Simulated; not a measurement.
# NaTlS2 (I-III-VI2 ordering on zincblende lattice): maximally localised Wannier functions

Aim: build maximally localised Wannier functions for NaTlS2 (I-III-VI2 ordering on zincblende lattice) from several sets of trial orbitals, and check spreads and centres, and how well the models interpolate the bands. The runs, in order: PBE, anion s p, 4×4×4; PBE, anion s p, 6×6×6; PBE, anion p, 4×4×4; PBE, cation s and anion p, disentangled, 4×4×4; r2SCAN, anion s p, 4×4×4; r2SCAN, anion p, 4×4×4; r2SCAN, cation s and anion p, disentangled, 4×4×4; HSE06, anion s p, 4×4×4; HSE06, anion p, 4×4×4 (level, trial orbitals, Wannier mesh).

Program: an electronic-structure code. Level of theory: plane waves, PAW. These are calculated values, not measurements.

1 further run of the same task is left out (it didn't finish).

## Step 1: The structure to begin with

The structure is trigonal, space group R3m (No. 160). The conventional cell has a = 4.219 Å, b = 4.219 Å, c = 22.110 Å, α = 90.00°, β = 90.00°, γ = 120.00°. Na (site symmetry 3m) is surrounded by 4 S at 2.63 to 2.85 Å. Tl (site symmetry 3m) is surrounded by 4 S at 2.39 to 2.69 Å. Around S (site symmetry 3m) lie 1 Tl at 2.39 Å and 3 Na at 2.63 Å. S (site symmetry 3m) has 3 Tl at 2.69 Å and 1 Na at 2.85 Å as nearest neighbours.

As a file:

```cif
data_structure
_symmetry_space_group_name_H-M 'P 1'
_symmetry_Int_Tables_number 1
_cell_length_a 7.7620
_cell_length_b 7.7620
_cell_length_c 7.7620
_cell_angle_alpha 31.541
_cell_angle_beta 31.541
_cell_angle_gamma 31.541
_cell_volume 113.62
loop_
_atom_site_label
_atom_site_type_symbol
_atom_site_fract_x
_atom_site_fract_y
_atom_site_fract_z
_atom_site_occupancy
Na1 Na 0.00340 0.00340 0.00340 1
Tl1 Tl 0.48998 0.48998 0.48998 1
S1 S 0.38191 0.38191 0.38191 1
S2 S 0.87471 0.87471 0.87471 1
```

Cell and atoms come from an earlier r2SCAN relaxation. No run includes spin-orbit coupling, which matters for Tl.

## Step 2: PBE, anion s p, 4×4×4

input.yaml

```yaml
crystal:
  lattice:
    - [2.1096216225, 1.2179906117, 7.3698459721]
    - [-2.1096216225, 1.2179906117, 7.3698459721]
    - [0.0, -2.4359812233, 7.3698459721]
  atoms:
    - { symbol: Na, position: [1.0034003959, 0.0034003959, 0.0034003959] }
    - { symbol: Tl, position: [0.4899771025, 0.4899771025, 0.4899771025] }
    - { symbol: S, position: [0.3819097453, 0.3819097453, 0.3819097453] }
    - { symbol: S, position: [0.8747127563, 0.8747127563, 0.8747127563] }
kpoints:
  mp_grid: { grid: [6, 6, 6] }
  band_path:
    path:
      - [[0.0, 0.0, 0.0], [-0.5, -0.5, -0.5], [-0.5, -0.1848754026869, -0.8151245973131]]
      - [[-0.1848754026869, 0.1848754026869, -0.5], [-9.785207840454e-17, -2.717308548313e-17, -0.5], [0.0, 0.0, 0.0], [-1.499324843273e-16, 0.3424377013435, -0.3424377013435]]
      - [[-0.3424377013435, -5.434617096626e-17, -0.6575622986565], [-0.5, -5.434617096626e-17, -0.5], [0.0, 0.0, 0.0]]
    npoints: 10
hamiltonian:
  xc: pbe
scf:
  occupations: { method: fermi_dirac, width: 0.02 }
  n_extra_bands: 6
output:
  forces: false
  stress: false
  eigenvalues: true
  wannier:
    kmesh: [4, 4, 4]
    projections: [{ species: S, l: s, shell: 3 }, { species: S, l: p, shell: 3 }]
    minimise: true
    write_hr: true
    conv_tol: 1.0e-08
    max_iter: 3000
```

The run is started by

```sh
$ dft run input.yaml --threads 4 --pin off --max-ram 3686MiB --backend cpu --events-out ev --progress --plain --runs-dir out
```

What it wrote:

```text
Warning: RAYON_NUM_THREADS=4 ignored (pool sized by the plan → 4); use --threads N
basis.fft_grid_basis auto: the FFT boxes are laid along the combinations [[1, 0, -1], [0, 1, -1], [0, 0, 1]] of the cell's own vectors, 4.219, 4.219 and 7.762 Å long. The dense box has 30×30×54 points. Along the cell's own vectors, as sized, it would have 54×54×54, 3.24 times as many. Of the 6 symmetry operations that the crystal satisfies within crystal.symmetry.tolerance (time reversal apart; of a slab, those that keep its plane) the dense box along the cell's own vectors carries 6, and the one as laid loses 4 of those. basis.fft_grid_basis: typed keeps the cell's own vectors: state it where this run's energies or levels are differenced outside the engine with another run's, or held beside a run that keeps those vectors.
scf.n_extra_bands = 6 over 17 filled bands (N_el = 34.0): the run solves 23 bands
Engine: dft, x86_64-unknown-linux-gnu
Pseudopotentials: kind: paw
Pseudopotential: Na, paw, valence charge 9, recommended cutoff 420 eV (normal), Na.paw
Pseudopotential: Tl, paw, valence charge 13, recommended cutoff 420 eV (normal), Tl.paw
Pseudopotential: S, paw, valence charge 6, recommended cutoff 420 eV (normal), S.paw
Functional definition: PBE
  parameter kappa = 0.804
  parameter beta = 0.06672455060314922
  exchange = pbe_x(kappa = kappa, mu = beta*pi^2/3)
  correlation = pbe_c(beta = beta)
Crystal: 4 atoms, lattice volume = 113.621 Å³
Basis set: ecut = 420 eV, 2197 PW (Γ), FFT grids on a1−a3, a2−a3, a3
Bands: 23, of which v1, the nominal top of the filled ones, is band 17 counted from 1 (16 counted from 0)
Symmetry: 6 space group operations
Space group: R3m (ITA 160), of the structure as read, at distance tolerance 4.8e-5 Å
k-points: 32 of 216 (time reversal used)
Non-local potential: Na, projectors of the file, l = 0: 3, l = 1: 2, l = 2: 1
Non-local potential: Tl, projectors of the file, l = 0: 2, l = 1: 2, l = 2: 2, l = 3: 1
Non-local potential: S, projectors of the file, l = 0: 2, l = 1: 2, l = 2: 2
PAW form: soft (Blöchl's): semilocal exchange-correlation on the pseudo side does not see the compensation charge
PAW one-centre angular grid: Na, 110 points (default); XC on 64 Gauss nodes
PAW one-centre angular grid: Tl, 590 points (default); XC on 64 Gauss nodes
PAW one-centre angular grid: S, 110 points (default); XC on 64 Gauss nodes
Initial density: superposition of atomic densities (neutral atoms: chi_scale 0, normalization atom), corrected by the library's trained network
Initial wavefunctions: pseudopotential atomic-orbital guess
Functional: x = pbe(κ = 0.804, μ = 0.2195149727645171), c = pbe(β = 0.06672455060314922)
SCF iter   1: F=—  HF=-14736.532243 eV  |F-HF|=—  |Δ(HF+E_count)|=         —  Δρ=2.79e-3  dr2=2.82e-2  ethr=1.77e-3  ⟨swp⟩=6.7  Hψ=3982  notcnv=0
preconditioner: auto → Resta (q_TF=auto, 2.231 Å⁻¹)  ε∞=3.1  [insulator: Δε(μ)=0.153 eV  Ē_g=12.168 eV  σ=0.020 eV  W_gap=0.88  n_scr=28 (ndim 8)  ℏωp=17.8 eV  f_vac=0.116  D(μ)=0.44/eV (n_scr^D=0)  ε∞_Penn≈3.1]
SCF iter   2: F=—  HF=-14736.525732 eV  |F-HF|=—  |Δ(HF+E_count)|=   6.51e-3  Δρ=1.56e-3  dr2=3.42e-3  ethr=8.29e-5  ⟨swp⟩=2.2  Hψ=1157  notcnv=0  defer=43
preconditioner: auto → LDOS  [insulator: Δε(μ)=0.313 eV  Ē_g=12.180 eV  σ=0.020 eV  W_gap=0.57  n_scr=28 (ndim 8)  ℏωp=17.8 eV  f_vac=0.117  D(μ)=1.07/eV (n_scr^D=2)  ε∞_Penn≈3.1  β→1.0]
SCF iter   3: F=—  HF=-14736.525110 eV  |F-HF|=—  |Δ(HF+E_count)|=   6.22e-4  Δρ=4.66e-4  dr2=6.36e-4  ethr=1.00e-5  ⟨swp⟩=2.0  Hψ=1226  notcnv=0  defer=43
SCF iter   4: F=—  HF=-14736.525094 eV  |F-HF|=—  |Δ(HF+E_count)|=   1.52e-5  Δρ=1.46e-4  dr2=4.56e-5  ethr=1.87e-6  ⟨swp⟩=2.0  Hψ=852  notcnv=0  defer=43
SCF iter   5: F=—  HF=-14736.525098 eV  |F-HF|=—  |Δ(HF+E_count)|=   3.79e-6  Δρ=5.54e-5  dr2=5.33e-6  ethr=1.34e-7  ⟨swp⟩=2.5  Hψ=1110  notcnv=0  defer=43
SCF iter   6: F=—  HF=-14736.525099 eV  |F-HF|=—  |Δ(HF+E_count)|=   7.90e-7  Δρ=1.49e-5  dr2=7.92e-7  ethr=1.57e-8  ⟨swp⟩=2.0  Hψ=1080  notcnv=0  defer=43
SCF iter   7: F=-14736.525099 eV  HF=-14736.525099 eV  |F-HF|=1.55e-8  |Δ(HF+E_count)|=   3.79e-8  Δρ=4.68e-6  dr2=3.61e-8  ethr=2.94e-10  ⟨swp⟩=6.6  Hψ=2550  notcnv=0
SCF 1 converged in 7 iterations: F = -14736.525099 eV  dr2 = 3.61e-8
NSCF: frozen V_eff on 73 k-points
NSCF: frozen V_eff on 16 k-points
the Wannier pass solved 16 of the 64 points of its mesh, and has the states at the others by symmetry: states obtained by the crystal's operations at points that were solved too leave a residual of 1.36e-13 eV (read by the count's bands and the next), within 1.11e-5 eV
NSCF: frozen V_eff on 16 k-points
the Wannier pass solved 16 of the 64 points of its mesh, and has the states at the others by symmetry: states obtained by the crystal's operations at points that were solved too leave a residual of 2.80e-13 eV (read by the count's bands and the next), within 1.11e-5 eV
SCF converged after 7 iterations
Free energy (F): -14736.525099 eV
Harris-Foulkes:  -14736.525099 eV  (|F-HF|=1.55e-8)
Internal energy: -14736.523491 eV  (E = F + TS)
E sigma→0 (E₀):  -14736.524295 eV
Entropy (-TS):   -0.001608 eV (-0.402 meV/atom)
Fermi energy:    3.550961 eV
--- Per-component energies (eV) ---
  E_band       = -295.444204
  E_kinetic    = 670.879616
  E_local      = -2962.627185  (includes V_loc(G=0)·N_el)
  E_nonlocal   = 490.427588
  E_hartree    = 1100.435615
  E_xc         = -461.217002
  E_vxc        = -363.842270  (∫ρ·V_xc dr)
  E_paw        = -11633.666749  (= ΣΔE_a)
  E_vpaw       = -331.153700  (= ΣTr[D̂ρ^β])
  E_aug_tail   = 0.000002  (compensation charges beyond the density's cutoff)
  E_ewald      = -1940.755377
  E_smearing   = -0.001608  (= −TS)
  E_closure    = 0.000000  (closes the sum)
  Σ components = -14736.525099   (vs F -14736.525099, Δ=0.00e0)
--- Band table (eV; the first three rows and the last of 32) ---
  k-point 0: bands = ["-46.5945", "-18.5266", "-18.5197", "-18.5197", "-9.1263", "-8.5814", "-7.5694", "-7.5694", "-7.4082", "-7.4082", "-6.4922", "-1.5839", "2.0919", "2.0919", "2.5483", "3.2918", "3.5308", "3.5308", "7.8560", "8.7840", "8.7840", "10.0834", "10.4916"]
  k-point 1: bands = ["-46.5944", "-18.5266", "-18.5228", "-18.5204", "-9.0996", "-8.5581", "-7.5493", "-7.4595", "-7.4018", "-7.4011", "-6.4454", "-1.6391", "1.1883", "1.8817", "2.4087", "2.9910", "3.4575", "4.3454", "7.8412", "8.7595", "9.1405", "9.8732", "10.7724"]
  k-point 2: bands = ["-46.5943", "-18.5308", "-18.5246", "-18.5218", "-9.0670", "-8.5113", "-7.5224", "-7.4514", "-7.3718", "-7.0647", "-6.3798", "-2.0559", "0.6873", "1.5030", "1.9495", "2.3408", "3.3179", "5.1014", "7.4741", "9.2872", "9.7071", "9.9105", "10.7317"]
  k-point 31: bands = ["-46.5945", "-18.5267", "-18.5197", "-18.5197", "-9.1170", "-8.5713", "-7.5694", "-7.5694", "-7.4081", "-7.4081", "-6.5554", "-1.3501", "1.7955", "2.0997", "2.0997", "3.5062", "3.5062", "3.9650", "7.9499", "8.9132", "8.9132", "9.5576", "10.2110"]
Wannier search: line search 1 of at most 3000: gauge-dependent spread (as the search counts it) 3.0503923 Å², largest recent change 7.2e-1 Å² and fall left 1.3e-1 Å² against conv_tol 1.0e-8 Å², 0 stops escaped
```

Run time: 3.2 s. Hardware: 4 threads of INTEL XEON PLATINUM 8581C at 2.10GHz (Emerald Rapids), shared host; peak memory 0.46 GiB.

wannier.win names the bands that the functions span: 5, 11-12, combinations of 13-18 (counted from 1; 17 are filled by count, though the bands overlap). Combinations are drawn from entangled bands, so such a model needn't follow any one band.

The head of wannier.spreads.toml:

```toml
omega_i_ang2 = 16.29561542382899
omega_d_ang2 = 0.030314399487095297
omega_od_ang2 = 1.203235197647319
omega_total_ang2 = 17.529165020963404
least_projectability = 0.3991210513390458
b_vectors_match_mmn = true
n_iter = 34
converged = true
rejected_fitted_steps = 1
```

The functions (centres in Å, on-site energies from the highest level of the last filled band):

```tsv
n	x	y	z	spread (Å²)	on-site (eV)	nearest atoms	distance (Å)
1	0.000	0.000	10.133	2.658	-7.436	Tl2	0.70
2	-0.528	0.305	18.951	2.167	-5.348	S4	0.72
3	0.243	0.140	8.548	2.100	-2.409	S3	0.30
4	-0.243	0.140	8.548	2.100	-2.409	S3	0.30
5	0.000	-0.280	8.548	2.100	-2.409	S3	0.30
6	0.000	0.000	19.677	2.071	-5.204	S4	0.34
7	0.528	0.305	18.951	2.167	-5.348	S4	0.72
8	0.000	-0.610	18.951	2.167	-5.348	S4	0.72
```

The largest hoppings ⟨m, 0|H|n, R⟩, one of each Hermitian pair (signs follow the phases of the functions):

```tsv
m	n	R	distance (Å)	t (eV)
6	7	0 0 0	0.95	-2.628
6	8	0 0 0	0.95	2.628
2	6	0 0 0	0.95	-2.628
7	8	0 0 0	1.06	2.182
2	7	0 0 0	1.06	-2.182
2	8	0 0 0	1.06	2.182
1	4	0 0 0	1.61	1.866
1	3	0 0 0	1.61	1.866
```

Interpolated bands at the corners of the path, eV from the highest level of the last filled band:

```tsv
point	e1	e2	e3	e4	e5	e6	e7	e8
Γ	-12.66	-10.02	-5.11	-1.44	-1.44	-0.98	0.00	0.00
T	-12.65	-10.09	-4.88	-1.74	-1.43	-1.43	-0.02	-0.02
H_2	-12.57	-9.91	-5.97	-3.23	-2.24	-2.01	-0.95	-0.93
H_0	-12.57	-9.91	-5.97	-3.23	-2.24	-2.01	-0.95	-0.93
L	-12.59	-9.94	-5.96	-2.70	-2.20	-1.95	-1.48	-0.28
Γ	-12.66	-10.02	-5.11	-1.44	-1.44	-0.98	0.00	0.00
S_0	-12.57	-9.91	-5.97	-3.25	-2.23	-2.01	-0.99	-0.92
S_2	-12.57	-9.91	-5.97	-3.25	-2.23	-2.01	-0.99	-0.92
F	-12.59	-9.92	-6.02	-2.80	-2.22	-1.76	-1.11	-0.23
Γ	-12.66	-10.02	-5.11	-1.44	-1.44	-0.98	0.00	0.00
```

Along the path each interpolated band stays within 0.01, 0.02, 0.06, 0.13, 0.02, 0.02, 0.09, 0.01 eV of the nearest computed level, from the lowest band up.

## Step 3: PBE, anion s p, 6×6×6

input.yaml, as its differences from that of step 2:

```diff
@@ -28,3 +28,3 @@
   wannier:
-    kmesh: [4, 4, 4]
+    kmesh: [6, 6, 6]
     projections: [{ species: S, l: s, shell: 3 }, { species: S, l: p, shell: 3 }]
```

The run is started by

```sh
$ dft run input.yaml --threads 4 --pin off --max-ram 3686MiB --backend cpu --events-out ev --progress --plain --runs-dir out
```

What it wrote (excerpt; [...] marks lines left out):

```text
Warning: RAYON_NUM_THREADS=4 ignored (pool sized by the plan → 4); use --threads N
[...]
scf.n_extra_bands = 6 over 17 filled bands (N_el = 34.0): the run solves 23 bands
[...]
[... 4 set-up lines as earlier in the session ...]
[...]
SCF converged after 7 iterations
Free energy (F): -14736.525099 eV
[...]
E sigma→0 (E₀):  -14736.524295 eV
Entropy (-TS):   -0.001608 eV (-0.402 meV/atom)
Fermi energy:    3.550961 eV
[...]
--- Band table (eV; the first three rows and the last of 32) ---
[... band rows left out ...]
[...]
Wannier search: line search 1 of at most 3000: gauge-dependent spread (as the search counts it) 3.1604853 Å², largest recent change 8.3e-1 Å² and fall left 4.7e-2 Å² against conv_tol 1.0e-8 Å², 0 stops escaped
```

Wall time 4.7 s (4 threads of INTEL XEON PLATINUM 8581C at 2.10GHz (Emerald Rapids), shared host); peak memory 0.6 GiB.

wannier.win names the bands that the functions span: 5, 11-12, combinations of 13-18 (counted from 1; 17 are filled by count, though the bands overlap). Combinations are drawn from entangled bands, so such a model needn't follow any one band.

The head of wannier.spreads.toml:

```toml
omega_i_ang2 = 17.455153626444826
omega_d_ang2 = 0.03004168584985643
omega_od_ang2 = 1.1764212021332008
omega_total_ang2 = 18.661616514427884
least_projectability = 0.4077733648847815
b_vectors_match_mmn = true
n_iter = 34
converged = true
rejected_fitted_steps = 1
```

The functions (centres in Å, on-site energies from the highest level of the last filled band):

```tsv
n	x	y	z	spread (Å²)	on-site (eV)	nearest atoms	distance (Å)
1	0.000	0.000	10.130	2.830	-7.424	Tl2	0.70
2	0.522	0.301	18.947	2.364	-5.310	S4	0.72
3	-0.239	0.138	8.552	2.194	-2.413	S3	0.30
4	0.239	0.138	8.552	2.194	-2.413	S3	0.30
5	0.000	-0.276	8.552	2.194	-2.413	S3	0.30
6	0.000	0.000	19.675	2.159	-5.330	S4	0.34
7	-0.522	0.301	18.947	2.364	-5.310	S4	0.72
8	0.000	-0.603	18.947	2.364	-5.310	S4	0.72
```

Along the path each interpolated band stays within 0.00, 0.00, 0.02, 0.05, 0.01, 0.01, 0.08, 0.00 eV of the nearest computed level, from the lowest band up.

(Part 1 of 4 ends here.)
